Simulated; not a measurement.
# At (fcc): a single-point run

The task is a single-point run on At (fcc).

Computed with an electronic-structure code (Kohn-Sham DFT, with the functional, basis and potentials that each input names (as first typed), unless a step's input says otherwise).

## Step 1: Starting point

Symmetry: Fm-3m, No. 225, cubic system. Conventional cell: a = 5.379 Å, b = 5.379 Å, c = 5.379 Å, α = 90.00°, β = 90.00°, γ = 90.00°. Around At (site symmetry m-3m) lie 12 At at 3.80 Å.

Coordinates:

```
At
1.0
     0.00000    2.68957    2.68957
     2.68957    0.00000    2.68957
     2.68957    2.68957    0.00000
At
1
Direct
  0.00000 0.00000 0.00000
```

## Step 2: Running it

Contents of input.yaml:

```yaml
crystal:
  lattice:
    - [0.0, 2.6895685019, 2.6895685019]
    - [2.6895685019, 0.0, 2.6895685019]
    - [2.6895685019, 2.6895685019, 0.0]
  atoms:
    - { symbol: At, position: [0.0, 0.0, 0.0] }
basis:
  ecutwfc: 600
  ecutrho_ratio: 5
kpoints:
  mp_grid: { grid: [14, 14, 14] }
hamiltonian:
  xc: pbe
  hubbard: { sites: [{ species: At, l: p, u_eff: 20.0 }] }
scf:
  occupations: { method: gaussian, width: 0.05 }
  max_iter: 75
output:
  forces: true
  stress: true
```

On the command line:

```bash
$ dft run input.yaml --threads 2 --pin off --max-ram 3072MiB --backend cpu --events-out ev --progress --plain --runs-dir out
```

Q: Will this input give a usable result? If not, why, and what should change?

The program finished normally, with warnings (cutoff below recommended, filled band counts differ across k points). Its log warns: «basis.ecutwfc = 600 eV is below the records' recommended 620 eV ...»

Look at the input: hamiltonian.hubbard.sites is [{species: At, l: p, u_eff: 20.0}]. A U of this value distorts the shell's occupations and the levels near the Fermi energy.

The test: delete hamiltonian.hubbard.sites.

Time and hardware: the run behind this took 5.8 s of wall time on 2 threads of Arm Neoverse N1, with a peak memory of 0.42 GiB. The host was shared, so the time is rough. The program was a development build.
